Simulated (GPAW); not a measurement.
GaF:

```xyz
2
Lattice="0.0000 2.8462 2.8462 2.8462 0.0000 2.8462 2.8462 2.8462 0.0000" Properties=species:S:1:pos:R:3 pbc="T T T"
Ga    1.4231    1.4231    1.4231
F     0.0000    0.0000    0.0000
```

The cell was built by a generator and needn't be a form met in nature.

- Program: GPAW 26.7.0
- Task: relaxation of cell and atoms
- Functional: revPBE
- Dispersion: D3(BJ)
- Potentials or basis: the program's PAW data sets (release 1.2.1) made for this functional
- Cutoff: 800 eV
- Basis: pw
- k mesh: 8 × 8 × 8
- Occupations: fermi-dirac, width 0.05 eV
- Spin: no spin polarisation

At the start: pressure 6.9 GPa; volume 23.06 Å³/atom.

Task: Where does the relaxation end?

Result: Over 6 steps the energy falls by 39.8 meV/atom and the volume is 24.48 Å³/atom (+6.2 %); space group F-43m (No. 216, to 0.05 Å).

The path:
```tsv
step	energy change (eV)	largest force (eV/Å)	pressure (GPa)	volume (Å³)
1	0.0000	0.0000	6.93	46.12
2	-0.0435	0.0000	5.28	47.11
3	-0.0687	0.0000	-2.64	50.78
4	-0.0798	0.0000	-1.06	49.46
5	-0.0777	0.0000	0.71	48.63
6	-0.0797	0.0000	-0.07	48.96
```

Final structure:
```
Ga F
1.0
     0.00000    2.90359    2.90359
     2.90359    0.00000    2.90359
     2.90359    2.90359    0.00000
Ga F
1 1
Direct
  0.25000 0.25000 0.25000
  0.00000 0.00000 0.00000
```

Caveat: the data sets keep Ga 3d, Li 1s and Be 1s frozen, and some such compounds lay over 1.5 % in volume off other programs; the real-space grid changes only in steps as the cell moves.

Time and hardware: the revPBE+D3(BJ) cell relaxation behind this (2 atoms in its input) needed 80 s (wall time) on one thread of Arm Neoverse V2. The host was shared, so the time is rough.
